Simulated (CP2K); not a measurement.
**Pade/SZV-MOLOPT-SR-GTH (core potential) run of AlCl2F (SMILES [F][Al]([Cl])[Cl])**

What is the vertical electron affinity of AlCl2F at Pade/SZV-MOLOPT-SR-GTH (core potential)? 

The calculation is run with CP2K 2026.2.

1 further run of the same task is left out (set aside as unsound or not needed).

## Step 1: Starting point

The species is AlCl2F (4 atoms), meant as a singlet with charge 0. As SMILES, `[F][Al]([Cl])[Cl]`. Geometry: relaxed at PBE0-D4/def2-TZVP.

Bond lengths: F1–Al2 1.633 Å, Al2–Cl3 2.065 Å, Al2–Cl4 2.065 Å. Angles: F1–Al2–Cl3 119.2°, F1–Al2–Cl4 119.2°, Cl3–Al2–Cl4 121.5°.

## Step 2: The energy at Pade/SZV-MOLOPT-SR-GTH (core potential)

molecule.xyz

```xyz
4

F      0.087420     0.388220     1.682350
Al     0.004800     0.021530     0.093600
Cl     1.223040    -1.463690    -0.663450
Cl    -1.315270     1.053930    -1.112510
```

molecule.inp

```
&GLOBAL
 PROJECT molecule
 RUN_TYPE ENERGY
 PRINT_LEVEL MEDIUM
&END GLOBAL

&FORCE_EVAL
 METHOD Quickstep
 &DFT
  BASIS_SET_FILE_NAME BASIS_MOLOPT
  POTENTIAL_FILE_NAME GTH_POTENTIALS
  CHARGE 0
  MULTIPLICITY 1
  &QS
   METHOD GPW
   EPS_DEFAULT 1.0E-10
  &END QS
  &MGRID
   CUTOFF 400
   REL_CUTOFF 50
   NGRIDS 4
  &END MGRID
  &POISSON
   PERIODIC NONE
   POISSON_SOLVER WAVELET
  &END POISSON
  &SCF
   SCF_GUESS ATOMIC
   EPS_SCF 1.0E-06
   MAX_SCF 40
   &OT ON
    MINIMIZER CG
    PRECONDITIONER FULL_ALL
   &END OT
   &OUTER_SCF
    EPS_SCF 1.0E-06
    MAX_SCF 8
   &END OUTER_SCF
  &END SCF
  &XC
   &XC_FUNCTIONAL PADE
   &END XC_FUNCTIONAL
  &END XC
  &PRINT
   &MOMENTS
    PERIODIC F
    REFERENCE COM
    MAX_MOMENT 1
   &END MOMENTS
   &MO_CUBES
    NLUMO 3
    NHOMO -1
    WRITE_CUBE F
   &END MO_CUBES
   &HIRSHFELD OFF
   &END HIRSHFELD
  &END PRINT
 &END DFT
 &SUBSYS
  &CELL
   ABC [angstrom] 12.8 12.8 12.8
   PERIODIC NONE
  &END CELL
  &TOPOLOGY
   COORD_FILE_NAME molecule.xyz
   COORD_FILE_FORMAT XYZ
   &CENTER_COORDINATES
   &END CENTER_COORDINATES
  &END TOPOLOGY
  &KIND F
   BASIS_SET SZV-MOLOPT-SR-GTH-q7
   POTENTIAL GTH-PADE-q7
  &END KIND
  &KIND Al
   BASIS_SET SZV-MOLOPT-SR-GTH-q3
   POTENTIAL GTH-PADE-q3
  &END KIND
  &KIND Cl
   BASIS_SET SZV-MOLOPT-SR-GTH-q7
   POTENTIAL GTH-PADE-q7
  &END KIND
 &END SUBSYS
&END FORCE_EVAL
```

Command:

```console
$ OMP_NUM_THREADS=1 cp2k.psmp -i molecule.inp > molecule.out 2>&1
```

Output:

```text
CP2K| version string:                                       CP2K version 2026.2
[...]
 GLOBAL| Method name                                                        CP2K
[...]
 GLOBAL| Run type                                                         ENERGY
[...]
 DFT| Spin restricted Kohn-Sham (RKS) calculation                            RKS
 DFT| Multiplicity                                                             1
[...]
 DFT| Charge                                                                   0
[...]
 FUNCTIONAL| PADE:
 QS| Method:                                                                 GPW
[...]
 QS| Density cutoff [a.u.]:                                                200.0
[...]
 QS| Relative density cutoff [a.u.]:                                        25.0
[...]
                             - Atoms:                                          4
[...]
                             - Spherical basis functions:                     16
[...]
 Number of electrons:                                                         24
[...]
     1 OT CG       0.15E+00    2.0     0.20991604       -55.6905260752 -5.57E+01
[...]
    20 OT CG       0.87E-01    1.4     0.00000060       -56.2506930690 -1.34E-11
  *** SCF run converged in    20 steps ***
[...]
  Overlap energy of the core charge distribution:               0.00000000630354
  Self energy of the core charge distribution:               -136.32382765928486
  Core Hamiltonian energy:                                     35.48039145548206
  Hartree energy:                                              55.77893033543891
  Exchange-correlation energy:                                -11.18618720692835
  Total energy:                                               -56.25069306898870
[...]
                     Mulliken Population Analysis
 #  Atom  Element  Kind  Atomic population                           Net charge
       1     F        1          7.502902                             -0.502902
       2     Al       2          1.950271                              1.049729
       3     Cl       3          7.273413                             -0.273413
       4     Cl       3          7.273415                             -0.273415
 # Total charge                             24.000000                  0.000000
[...]
  Dipole moment [Debye]
    X= -0.1160820E-01 Y= -0.5057210E-01 Z= -0.2171729E+00  Total=      0.2232853
[...]
 HOMO - LUMO gap [eV] :    5.761556
 ENERGY| Total FORCE_EVAL ( QS ) energy [hartree]            -56.250693068988696
[...]
```

It took 50 s on 1 thread of Arm Neoverse V2, shared host; peak memory 1.3 GiB.

## Step 3: The doublet anion

run.inp

```
&GLOBAL
   PROJECT run
   RUN_TYPE ENERGY
   PRINT_LEVEL MEDIUM
&END GLOBAL

&FORCE_EVAL
   METHOD QS
   &DFT
      BASIS_SET_FILE_NAME BASIS_MOLOPT
      POTENTIAL_FILE_NAME GTH_POTENTIALS
      CHARGE -1
      MULTIPLICITY 2
      UKS T
      &QS
         METHOD GPW
         EPS_DEFAULT 1.0E-10
      &END QS
      &MGRID
         CUTOFF 400
         REL_CUTOFF 50
         NGRIDS 4
      &END MGRID
      &POISSON
         PERIODIC NONE
         POISSON_SOLVER WAVELET
      &END POISSON
      &SCF
         SCF_GUESS ATOMIC
         EPS_SCF 1.0E-06
         MAX_SCF 40
         &OT ON
            MINIMIZER CG
            PRECONDITIONER FULL_ALL
         &END OT
         &OUTER_SCF
            EPS_SCF 1.0E-06
            MAX_SCF 8
         &END OUTER_SCF
      &END SCF
      &XC
         &XC_FUNCTIONAL PADE
         &END XC_FUNCTIONAL
      &END XC
      &PRINT
         &MOMENTS
            PERIODIC F
            REFERENCE COM
            MAX_MOMENT 1
         &END MOMENTS
         &MO_CUBES
            NLUMO 3
            NHOMO -1
            WRITE_CUBE F
         &END MO_CUBES
         &HIRSHFELD OFF
         &END HIRSHFELD
      &END PRINT
   &END DFT
   &SUBSYS
      &CELL
         ABC [angstrom] 12.8 12.8 12.8
         PERIODIC NONE
      &END CELL
      &COORD
         F      0.087420     0.388220     1.682350
         Al     0.004800     0.021530     0.093600
         Cl     1.223040    -1.463690    -0.663450
         Cl    -1.315270     1.053930    -1.112510
      &END COORD
      &TOPOLOGY
         &CENTER_COORDINATES
         &END CENTER_COORDINATES
      &END TOPOLOGY
      &KIND F
         BASIS_SET SZV-MOLOPT-SR-GTH-q7
         POTENTIAL GTH-PADE-q7
      &END KIND
      &KIND Al
         BASIS_SET SZV-MOLOPT-SR-GTH-q3
         POTENTIAL GTH-PADE-q3
      &END KIND
      &KIND Cl
         BASIS_SET SZV-MOLOPT-SR-GTH-q7
         POTENTIAL GTH-PADE-q7
      &END KIND
   &END SUBSYS
&END FORCE_EVAL
```

Command:

```console
$ OMP_NUM_THREADS=1 cp2k.psmp run.inp > run.out
```

Output:

```text
CP2K| version string:                                       CP2K version 2026.2
[...]
 GLOBAL| Method name                                                        CP2K
[...]
 GLOBAL| Run type                                                         ENERGY
[...]
 DFT| Spin unrestricted (spin-polarized) Kohn-Sham calculation               UKS
 DFT| Multiplicity                                                             2
[...]
 DFT| Charge                                                                  -1
[...]
 FUNCTIONAL| PADE:
 QS| Method:                                                                 GPW
[...]
 QS| Density cutoff [a.u.]:                                                200.0
[...]
 QS| Relative density cutoff [a.u.]:                                        25.0
[...]
                             - Atoms:                                          4
[...]
                             - Spherical basis functions:                     16
[...]
 Number of electrons:                                                         13
[...]
     1 OT CG       0.15E+00    2.3     0.09477015       -55.6150417884 -5.56E+01
[...]
    20 OT CG       0.27E+00    2.0     0.00000091       -56.1985467453 -1.87E-10
  *** SCF run converged in    20 steps ***
[...]
  Overlap energy of the core charge distribution:               0.00000000630354
  Self energy of the core charge distribution:               -136.32382765928486
  Core Hamiltonian energy:                                     36.66839157822248
  Hartree energy:                                              55.07596048293711
  Exchange-correlation energy:                                -11.61907115343593
  Total energy:                                               -56.19854674525766
[...]
                     Mulliken Population Analysis
 #  Atom  Element  Kind  Atomic population (alpha,beta) Net charge  Spin moment
       1     F        1         3.812546     3.749818    -0.562364     0.062728
       2     Al       2         1.718816     0.841193     0.439991     0.877623
       3     Cl       3         3.734320     3.704495    -0.438814     0.029825
       4     Cl       3         3.734319     3.704495    -0.438813     0.029824
 # Total charge and spin       13.000000    12.000000    -1.000000     1.000000
[...]
  Dipole moment [Debye]
    X= -0.4429608E-01 Y= -0.1993558E+00 Z= -0.8668815E+00  Total=      0.8906112
[...]
 HOMO - LUMO gap [eV] :    7.165528
 ENERGY| Total FORCE_EVAL ( QS ) energy [hartree]            -56.198546745257659
[...]
```

Wall time 72 s (1 thread of Arm Neoverse V2, shared host); peak memory 1.4 GiB.

## Step 4: Summary of results

At Pade/SZV-MOLOPT-SR-GTH (core potential):

| quantity | value |
| --- | --- |
| singlet AlCl2F: total energy | -56.25069 Eh |
| singlet AlCl2F: dipole moment | 0.22 D |
| singlet AlCl2F: HOMO energy | -7.77 eV |
| singlet AlCl2F: LUMO energy | -2.01 eV |
| singlet AlCl2F: HOMO–LUMO gap | 5.76 eV |
| doublet anion: total energy | -56.19855 Eh |
| doublet anion: HOMO energy (highest over α and β) | 4.98 eV |
| doublet anion: LUMO energy (lowest over α and β) | 5.76 eV |
| doublet anion: ⟨S²⟩ | 0.752 |
| vertical electron affinity (to the doublet anion) | -1.419 eV |

**Reading.** The anion lies 1.42 eV (33 kcal/mol) above the neutral: the electron isn't bound at this level, and such a value depends on the basis. Without diffuse functions anions come out too high. In a minimal basis such a difference can be off by several eV, whatever the method. The HOMO (doublet anion) lies at positive energy, 4.98 eV; only total energies tell whether the electron is bound.
